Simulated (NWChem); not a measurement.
Species: C3H6Cl2; SMILES ClC(CC)Cl

```xyz
11

C     -1.9854     0.6776     0.0000
C     -1.3151    -0.6840     0.0000
C      0.2011    -0.6626     0.0000
Cl     0.8470     0.1255     1.4669
Cl     0.8470     0.1255    -1.4669
H     -1.6999     1.2567    -0.8903
H     -1.6999     1.2567     0.8903
H     -3.0793     0.5669     0.0000
H     -1.6210    -1.2667     0.8852
H     -1.6210    -1.2667    -0.8852
H      0.6147    -1.6781     0.0000
```
Atoms are numbered in this order, from 1.

All runs: NWChem. Structure relaxed at the PBE0/def2-SVP level. Level: B3LYP/def2-SVP with COSMO at NWChem's default radii, gas-phase geometry; rows give the dielectric constant.

| dielectric constant | electrostatic solvation energy (kcal/mol) | dipole in solution (D) |
|---|---|---|
| 2.0 | -1.2 | 2.15 |
| 7.6 | -2.3 | 2.42 |
| 25.0 | -2.6 | 2.49 |
| 37.5 | -2.6 | 2.50 |
| 46.7 | -2.7 | 2.51 |
